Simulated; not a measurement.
# NaZn4As3: one candidate structure, part 3 of 3

Aim: relax NaZn4As3 from this start, Tl3VS4 type (I-43m, No. 217), and see where it ends.

DFT PBE, scalar-relativistic, plane waves, PAW. Earlier steps stand in the parts before.

## 4. Full relaxation

Input file input.yaml:

```yaml
crystal:
  lattice:
    - [-3.3267631476, 3.3267631476, 3.3267631476]
    - [3.3267631476, -3.3267631476, 3.3267631476]
    - [3.3267631476, 3.3267631476, -3.3267631476]
  atoms:
    - { symbol: Na, position: [0.0, 0.0, 0.0] }
    - { symbol: Zn, position: [0.5, 0.5, 0.5] }
    - { symbol: Zn, position: [0.5, 0.0, 0.0] }
    - { symbol: Zn, position: [0.0, 0.0, 0.5] }
    - { symbol: Zn, position: [0.0, 0.5, 0.0] }
    - { symbol: As, position: [0.0, 0.5, 0.5] }
    - { symbol: As, position: [0.5, 0.0, 0.5] }
    - { symbol: As, position: [0.5, 0.5, 0.0] }
basis:
  ecutwfc: 420
kpoints:
  mp_grid: { grid: [8, 8, 8] }
hamiltonian:
  xc: pbe
scf:
  occupations: { method: gaussian, width: 0.1 }
output:
  forces: true
  stress: true
  eigenvalues: true
relax:
  adjacent_minimum: "off"
  f_tol: 0.01
  max_steps: 80
  cell: { stress_tol: 0.05 }
```

On the command line:

```bash
$ dft run input.yaml --threads 1 --pin off --max-ram 2560MiB --backend cpu --events-out ev --progress --plain --runs-dir out
```

Output:

```text
Warning: RAYON_NUM_THREADS=1 ignored (pool sized by the plan → 1); use --threads N
Engine: dft, x86_64-unknown-linux-gnu
Pseudopotentials: kind: paw
Pseudopotential: Na, paw, valence charge 9, recommended cutoff 420 eV (normal), Na.paw
Pseudopotential: Zn, paw, valence charge 12, recommended cutoff 420 eV (normal), Zn.paw
Pseudopotential: As, paw, valence charge 15, recommended cutoff 420 eV (normal), As.paw
Functional definition: PBE
  parameter kappa = 0.804
  parameter beta = 0.06672455060314922
  exchange = pbe_x(kappa = kappa, mu = beta*pi^2/3)
  correlation = pbe_c(beta = beta)
Crystal: 8 atoms, lattice volume = 147.274 Å³
Basis set: ecut = 420 eV, 2899 PW (Γ), exchange–correlation on 80×80×80 points (8 copies of the dense FFT grid, shifted against one another)
Bands: 62, of which v1, the nominal top of the filled ones, is band 51 counted from 1 (50 counted from 0)
Symmetry: 48 space group operations
Space group: Im-3m (ITA 229), of the structure as read, at distance tolerance 5.3e-5 Å
k-points: 29 of 512
Non-local potential: Na, projectors of the file, l = 0: 3, l = 1: 2, l = 2: 1
Non-local potential: Zn, projectors of the file, l = 0: 2, l = 1: 2, l = 2: 3, l = 3: 1
Non-local potential: As, projectors of the file, l = 0: 2, l = 1: 2, l = 2: 3, l = 3: 1
PAW form: soft (Blöchl's): semilocal exchange-correlation on the pseudo side does not see the compensation charge
PAW one-centre angular grid: Na, 110 points (default); XC on 64 Gauss nodes
PAW one-centre angular grid: Zn, 590 points (default); XC on 64 Gauss nodes
PAW one-centre angular grid: As, 590 points (default); XC on 64 Gauss nodes
Initial density: superposition of atomic densities (neutral atoms: chi_scale 0, normalization atom), corrected by the library's trained network
Initial wavefunctions: pseudopotential atomic-orbital guess
Functional: x = pbe(κ = 0.804, μ = 0.2195149727645171), c = pbe(β = 0.06672455060314922)
SCF iter   1: F=—  HF=-29329.307448 eV  |F-HF|=—  |Δ(HF+E_count)|=         —  Δρ=2.68e-3  dr2=2.40e-2  ethr=1.77e-3  ⟨swp⟩=6.8  Hψ=7253  notcnv=0  defer=10
preconditioner: auto → Kerker (q_TF=auto, 2.566 Å⁻¹)  [metal: Δε(μ)=0.037 eV  Ē_g=11.231 eV  σ=0.100 eV  W_gap=0.20  n_scr=42 (ndim 8)  ℏωp=25.6 eV  f_vac=0.000  D(μ)=3.54/eV (n_scr^D=18)]
SCF iter   2: F=—  HF=-29329.302704 eV  |F-HF|=—  |Δ(HF+E_count)|=   4.74e-3  Δρ=1.73e-3  dr2=1.11e-2  ethr=2.36e-5  ⟨swp⟩=1.1  Hψ=2122  notcnv=0  defer=15
SCF iter   3: F=—  HF=-29329.299566 eV  |F-HF|=—  |Δ(HF+E_count)|=   3.14e-3  Δρ=4.67e-4  dr2=1.08e-3  ethr=1.09e-5  ⟨swp⟩=2.0  Hψ=3139  notcnv=0  defer=15
SCF iter   4: F=—  HF=-29329.298999 eV  |F-HF|=—  |Δ(HF+E_count)|=   5.67e-4  Δρ=3.36e-4  dr2=3.32e-4  ethr=1.06e-6  ⟨swp⟩=2.0  Hψ=3147  notcnv=0  defer=15
SCF iter   5: F=—  HF=-29329.298928 eV  |F-HF|=—  |Δ(HF+E_count)|=   7.05e-5  Δρ=2.13e-4  dr2=5.15e-5  ethr=3.25e-7  ⟨swp⟩=2.3  Hψ=2850  notcnv=0  defer=15
SCF iter   6: F=—  HF=-29329.298932 eV  |F-HF|=—  |Δ(HF+E_count)|=   4.37e-6  Δρ=1.25e-4  dr2=2.28e-5  ethr=5.05e-8  ⟨swp⟩=2.0  Hψ=3128  notcnv=0  defer=15
SCF iter   7: F=—  HF=-29329.298922 eV  |F-HF|=—  |Δ(HF+E_count)|=   9.92e-6  Δρ=3.84e-5  dr2=3.48e-6  ethr=2.24e-8  ⟨swp⟩=2.2  Hψ=2540  notcnv=0  defer=15
SCF iter   8: F=—  HF=-29329.298921 eV  |F-HF|=—  |Δ(HF+E_count)|=   1.06e-6  Δρ=1.40e-5  dr2=3.41e-7  ethr=3.41e-9  ⟨swp⟩=2.0  Hψ=3152  notcnv=0  defer=15
SCF iter   9: F=-29329.298921 eV  HF=-29329.298921 eV  |F-HF|=3.42e-10  |Δ(HF+E_count)|=   1.31e-7  Δρ=4.61e-6  dr2=2.24e-8  ethr=9.80e-11  ⟨swp⟩=8.9  Hψ=8084  notcnv=0
SCF 1 converged in 9 iterations: F = -29329.298921 eV  dr2 = 2.24e-8
relax step   1: F+E_penalty+E_count = -29329.29892128 eV  Δ(F+E_penalty+E_count) = +0.000e0 eV  max|allowed force component| = 1.251e-29 eV/Å  Δτ_max = 0.0000 Å  P = +0.067 GPa  Ω = 147.274 Å³  (9 SCF iters, dr2 threshold 1.00e-7 eV, accepted)
Crystal: 8 atoms, lattice volume = 147.517 Å³
Initial density: handed on by an earlier stage of this run
Initial wavefunctions: those handed on with the density
iter 1 solved again at ethr=5.99e-9 eV; its pass at ethr=3.10e-3 eV (dr2=6.11e-6 eV) is discarded
SCF iter   1: F=—  HF=-29329.298846 eV  |F-HF|=—  |Δ(HF+E_count)|=         —  Δρ=5.85e-5  dr2=8.03e-6  ethr=5.99e-9  ⟨swp⟩=2.2  Hψ=7466  notcnv=0
preconditioner: auto → Kerker (q_TF=auto, 2.566 Å⁻¹)  [metal: Δε(μ)=0.035 eV  Ē_g=11.235 eV  σ=0.100 eV  W_gap=0.20  n_scr=42 (ndim 8)  ℏωp=25.6 eV  f_vac=0.000  D(μ)=3.76/eV (n_scr^D=18)]
SCF iter   2: F=—  HF=-29329.298872 eV  |F-HF|=—  |Δ(HF+E_count)|=   2.57e-5  Δρ=2.62e-5  dr2=3.09e-6  ethr=5.99e-9  ⟨swp⟩=2.0  Hψ=2376  notcnv=0
SCF iter   3: F=—  HF=-29329.298871 eV  |F-HF|=—  |Δ(HF+E_count)|=   6.83e-7  Δρ=2.33e-5  dr2=1.19e-6  ethr=3.03e-9  ⟨swp⟩=2.0  Hψ=2629  notcnv=0
SCF iter   4: F=—  HF=-29329.298871 eV  |F-HF|=—  |Δ(HF+E_count)|=   4.71e-7  Δρ=8.43e-6  dr2=1.89e-7  ethr=1.17e-9  ⟨swp⟩=2.0  Hψ=2623  notcnv=0
SCF iter   5: F=—  HF=-29329.298871 eV  |F-HF|=—  |Δ(HF+E_count)|=   5.54e-8  Δρ=3.63e-6  dr2=2.74e-8  ethr=1.86e-10  ⟨swp⟩=2.1  Hψ=2842  notcnv=0
SCF iter   6: F=-29329.298871 eV  HF=-29329.298871 eV  |F-HF|=1.75e-9  |Δ(HF+E_count)|=   1.29e-8  Δρ=1.19e-6  dr2=2.63e-9  ethr=1.09e-11  ⟨swp⟩=4.1  Hψ=6345  notcnv=0
SCF 2 converged in 6 iterations: F = -29329.298871 eV  dr2 = 2.63e-9
relax step   2: F+E_penalty+E_count = -29329.29887077 eV  Δ(F+E_penalty+E_count) = +5.051e-5 eV  max|allowed force component| = 4.994e-29 eV/Å  Δτ_max = 0.0000 Å  P = -0.027 GPa  Ω = 147.517 Å³  energy of the carried Pulay correction = -8.070e-5 eV  (6 SCF iters, dr2 threshold 1.12e-8 eV, accepted)
Initial wavefunctions: pseudopotential atomic-orbital guess (no wavefunctions were taken with the density)
iter 1 solved again at ethr=4.41e-8 eV; its pass at ethr=3.10e-3 eV (dr2=4.50e-5 eV) is discarded
SCF iter   1: F=—  HF=-29329.298907 eV  |F-HF|=—  |Δ(HF+E_count)|=         —  Δρ=2.17e-6  dr2=5.99e-9  ethr=4.41e-8  ⟨swp⟩=2.9  Hψ=11574  notcnv=0
eigensolver tolerance schedule: the retry pair's looser diagonalisation over-reported the residual by 7513.52 of it (diagonalisation noise at 0.12 of the residual, at the tolerance the schedule requests for it); recorded, not acted on — ethr = c·dr2/N_el stays at c = 1.0e-1
preconditioner: auto → Kerker (q_TF=auto, 2.566 Å⁻¹)  [metal: Δε(μ)=0.035 eV  Ē_g=11.234 eV  σ=0.100 eV  W_gap=0.19  n_scr=42 (ndim 8)  ℏωp=25.6 eV  f_vac=0.000  D(μ)=3.77/eV (n_scr^D=18)]
SCF iter   2: F=—  HF=-29329.298936 eV  |F-HF|=—  |Δ(HF+E_count)|=   2.89e-5  Δρ=3.47e-6  dr2=8.90e-9  ethr=5.87e-12  ⟨swp⟩=2.9  Hψ=4089  notcnv=0
SCF iter   3: F=—  HF=-29329.298936 eV  |F-HF|=—  |Δ(HF+E_count)|=  7.89e-10  Δρ=1.03e-6  dr2=1.21e-9  ethr=5.87e-12  ⟨swp⟩=2.0  Hψ=2550  notcnv=0
SCF iter   4: F=—  HF=-29329.298936 eV  |F-HF|=—  |Δ(HF+E_count)|=  4.29e-10  Δρ=2.76e-7  dr2=2.34e-10  ethr=1.18e-12  ⟨swp⟩=2.0  Hψ=3248  notcnv=0
SCF iter   5: F=—  HF=-29329.298936 eV  |F-HF|=—  |Δ(HF+E_count)|=  7.28e-12  Δρ=2.01e-7  dr2=9.36e-11  ethr=1.00e-12  ⟨swp⟩=5.3  Hψ=6744  notcnv=0
SCF iter   6: F=-29329.298936 eV  HF=-29329.298936 eV  |F-HF|=7.28e-12  |Δ(HF+E_count)|=  2.18e-11  Δρ=8.80e-8  dr2=2.78e-11  ethr=1.00e-12  ⟨swp⟩=4.0  Hψ=5871  notcnv=0
SCF 3 converged in 6 iterations: F = -29329.298936 eV  dr2 = 2.78e-11
relax step   3: F+E_penalty+E_count = -29329.29893612 eV  Δ(F+E_penalty+E_count) = -6.535e-5 eV  max|allowed force component| = 5.423e-29 eV/Å  Δτ_max = 0.0000 Å  P = -0.027 GPa  Ω = 147.517 Å³  stress off target by 2.67e-2 GPa  SCF on the basis re-selected at this cell (its energy is not comparable with the rows above)  (6 SCF iters)
basis re-selected at this cell: Δ(F+E_penalty+E_count) = -6.535e-5 eV, ΔP = +0.000 GPa vs the last step (what re-selecting the basis moved, of the pressure what is left beyond the Pulay correction that the steps carried, after the strain that the cell walked since its last selection, with what the two solves' SCF thresholds leave and, on support functions, any second-order correction that the steps lacked; it is no measure of the basis error at this ecutwfc). This SCF's stress stands 2.67e-2 GPa from its target on what of the cell is left free (relax.cell.stress_tol is 5.00e-2 GPa) and its largest allowed force component is 5.42e-29 eV/Å (relax.f_tol is 1.00e-2 eV/Å): within both
SCF converged after 6 iterations
Free energy (F): -29329.298936 eV
Harris-Foulkes:  -29329.298936 eV  (|F-HF|=7.28e-12)
Internal energy: -29329.280107 eV  (E = F + TS)
E sigma→0 (E₀):  -29329.289521 eV
Entropy (-TS):   -0.018829 eV (-2.354 meV/atom)
Fermi energy:    9.829911 eV
--- Per-component energies (eV) ---
  E_band       = -740.954280
  E_kinetic    = 948.440498
  E_local      = -12352.072748  (includes V_loc(G=0)·N_el)
  E_nonlocal   = 553.556646
  E_hartree    = 5760.809778
  E_xc         = -823.679205
  E_vxc        = -492.831860  (∫ρ·V_xc dr)
  E_paw        = -13072.868083  (= ΣΔE_a)
  E_vpaw       = -919.665092  (= ΣTr[D̂ρ^β])
  E_aug_tail   = -0.001339  (compensation charges beyond the density's cutoff)
  E_ewald      = -10343.465654
  E_smearing   = -0.018829  (= −TS)
  E_closure    = -0.000000  (closes the sum)
  Σ components = -29329.298936   (vs F -29329.298936, Δ=0.00e0)
--- Forces (eV/Å), atoms counted from 1 ---
  atom   1  Na    -0.00000000     0.00000000     0.00000000
  atom   2  Zn     0.00000000    -0.00000000     0.00000000
  atom   3  Zn     0.00000000    -0.00000000    -0.00000000
  atom   4  Zn     0.00000000    -0.00000000     0.00000000
  atom   5  Zn     0.00000000    -0.00000000     0.00000000
  atom   6  As     0.00000000     0.00000000    -0.00000000
  atom   7  As    -0.00000000    -0.00000000     0.00000000
  atom   8  As    -0.00000000    -0.00000000     0.00000000
  max |Σ_I F_I| component: 2.22e-28 eV/Å
--- Stress (GPa, compression-positive) ---
       -0.026712      -0.000000       0.000000
       -0.000000      -0.026712      -0.000000
        0.000000      -0.000000      -0.026712
  P = ⅓ Tr σ = -0.0267 GPa (-0.267 kbar)
--- Band table (eV; the first three rows and the last of 29) ---
  k-point 0: bands = ["-42.7503", "-26.1651", "-26.1651", "-26.1635", "-26.1635", "-26.1635", "-26.1522", "-26.1429", "-26.1429", "-26.1429", "-26.1427", "-26.1427", "-26.1427", "-26.1375", "-26.1330", "-26.1330", "-14.6897", "-14.6897", "-14.6897", "-2.9305", "-0.5965", "-0.5965", "2.3850", "2.4273", "2.4273", "2.5155", "2.5155", "2.5155", "2.6063", "2.6063", "2.6063", "2.6453", "2.6453", "2.6453", "2.7338", "2.7338", "2.7338", "2.8478", "2.8478", "2.8478", "3.1630", "3.1630", "5.0510", "5.0510", "5.0510", "6.3399", "6.3399", "6.3399", "7.4670", "7.4670", "7.4670", "7.6832", "10.5055", "10.5055", "10.5055", "14.6333", "15.0948", "15.0948", "15.0948", "15.7037", "15.7037", "18.2551"]
  k-point 1: bands = ["-42.7503", "-26.1651", "-26.1647", "-26.1635", "-26.1635", "-26.1635", "-26.1527", "-26.1429", "-26.1429", "-26.1429", "-26.1427", "-26.1427", "-26.1427", "-26.1374", "-26.1332", "-26.1331", "-14.6899", "-14.6898", "-14.6897", "-2.8539", "-0.6696", "-0.6027", "2.3958", "2.4321", "2.4361", "2.5067", "2.5233", "2.5236", "2.5899", "2.5954", "2.6062", "2.6215", "2.6365", "2.6421", "2.7200", "2.7263", "2.7298", "2.8188", "2.8297", "2.8378", "3.0372", "3.0882", "4.9209", "5.1135", "5.2566", "5.8319", "6.0456", "6.5082", "7.6602", "7.8335", "7.9636", "8.3968", "10.1824", "10.3811", "10.5805", "14.3902", "14.6457", "14.9425", "15.1503", "16.0327", "16.2564", "17.3180"]
  k-point 2: bands = ["-42.7503", "-26.1649", "-26.1635", "-26.1634", "-26.1634", "-26.1634", "-26.1538", "-26.1430", "-26.1429", "-26.1429", "-26.1427", "-26.1427", "-26.1427", "-26.1370", "-26.1337", "-26.1332", "-14.6903", "-14.6900", "-14.6897", "-2.6330", "-0.8949", "-0.6180", "2.4194", "2.4432", "2.4612", "2.4787", "2.5263", "2.5408", "2.5427", "2.5501", "2.5734", "2.6030", "2.6229", "2.6453", "2.6833", "2.7085", "2.7194", "2.7461", "2.7868", "2.8109", "2.8283", "2.9736", "4.6956", "4.8738", "5.6582", "5.7092", "5.7464", "6.9592", "7.6507", "8.7442", "8.9370", "9.5018", "9.6529", "10.5909", "10.7770", "13.0337", "14.0615", "14.3993", "15.4518", "15.5435", "16.6221", "16.9911"]
  k-point 28: bands = ["-42.7502", "-26.1685", "-26.1634", "-26.1634", "-26.1634", "-26.1573", "-26.1573", "-26.1429", "-26.1429", "-26.1429", "-26.1426", "-26.1426", "-26.1426", "-26.1353", "-26.1353", "-26.1324", "-14.6908", "-14.6908", "-14.6908", "-1.6599", "-1.6599", "0.0577", "2.0856", "2.0856", "2.0856", "2.3202", "2.3202", "2.3202", "2.4641", "2.4641", "2.4641", "2.5895", "2.5895", "2.5895", "2.5928", "2.5928", "2.5928", "2.6896", "2.7452", "2.7452", "2.8586", "2.8586", "3.6790", "3.6790", "3.6790", "8.5328", "8.5328", "8.5328", "8.6311", "10.6438", "10.7022", "10.7022", "10.7022", "11.5473", "11.5473", "11.5473", "13.8666", "13.8666", "14.0276", "14.0276", "14.0276", "16.2170"]
--- Relaxed structure (2 steps of the walk, 2 accepted, 1 SCFs on fresh bases) ---
  F+E_penalty+E_count = -29329.29893612 eV   max|allowed force component| = 5.423e-29 eV/Å   (the final SCF, on the basis selected at the relaxed cell)
  cell:  # Å, volume = 147.5173 Å³
    - [-3.3285953970565045, 3.3285953970565045, 3.3285953970565045]
    - [3.3285953970565045, -3.3285953970565045, 3.3285953970565045]
    - [3.3285953970565045, 3.3285953970565045, -3.3285953970565045]
  atoms:
    - { symbol: Na, position: [2.6500857560380765e-38, -3.922126918936353e-37, -6.5898799133480155e-37] }
    - { symbol: Zn, position: [0.49999999999999994, 0.49999999999999994, 0.49999999999999994] }
    - { symbol: Zn, position: [0.49999999999999994, 0.0, 0.0] }
    - { symbol: Zn, position: [0.0, 0.0, 0.49999999999999994] }
    - { symbol: Zn, position: [0.0, 0.49999999999999994, 0.0] }
    - { symbol: As, position: [1.618049817541444e-35, 0.49999999999999994, 0.49999999999999994] }
    - { symbol: As, position: [0.49999999999999994, 4.181195930809813e-35, 0.49999999999999994] }
    - { symbol: As, position: [0.49999999999999994, 0.49999999999999994, 4.5436243023063076e-35] }
```

Run time: 39 s. Hardware: 1 thread of Oxide Virtual Turin-like (Zen 5), shared host; peak memory 0.59 GiB.

Relaxation path:

```
step  energy from step 1 (eV/cell)  largest force component (eV/Å)  pressure (GPa)  volume (Å³)
   1                        0.0000                          0.0000            0.07       147.27
   2                        0.0001                          0.0000           -0.03       147.52
   3                        0.0000                          0.0000           -0.03       147.52
```

Step 1 is the start. Step 3 repeats the geometry before it on a plane-wave basis chosen anew for that cell, so its energy need not be comparable with the rows above.

Lengths and angles in the start's conventional setting:

|  | before | after | change |
| --- | --- | --- | --- |
| a (Å) | 6.654 | 6.657 | +0.1 % |
| b (Å) | 6.654 | 6.657 | +0.1 % |
| c (Å) | 6.654 | 6.657 | +0.1 % |
| volume (Å³/atom) | 18.41 | 18.44 | +0.2 % |
| shortest distance (Å) | 2.881 | 2.883 | +0.1 % |
| space group (0.01 Å) | Im-3m | Im-3m | same |

The run keeps the 48 symmetry operations of the start, so it could not have lowered the symmetry.

## 5. Results

This closing draws on all 3 parts. Changes of volume or cell count from the first structure of part 1.

Formation energies count from the elements, computed with the same settings in runs not shown here.

```
                          quantity                                                                      value
               cell (conventional)  a = 6.657 Å, b = 6.657 Å, c = 6.657 Å, α = 90.00°, β = 90.00°, γ = 90.00°
                       space group                                                            Im-3m (No. 229)
                            volume                                                              18.44 Å³/atom
                   gap on the mesh                                                               none (metal)
formation energy from the elements                                                             +0.207 eV/atom
```

The structure ended in another space group than at the start: I-43m to Im-3m. The formation energy of +0.21 eV/atom is positive, so the elements lie lower than this structure; another structure of the compound can lie lower.
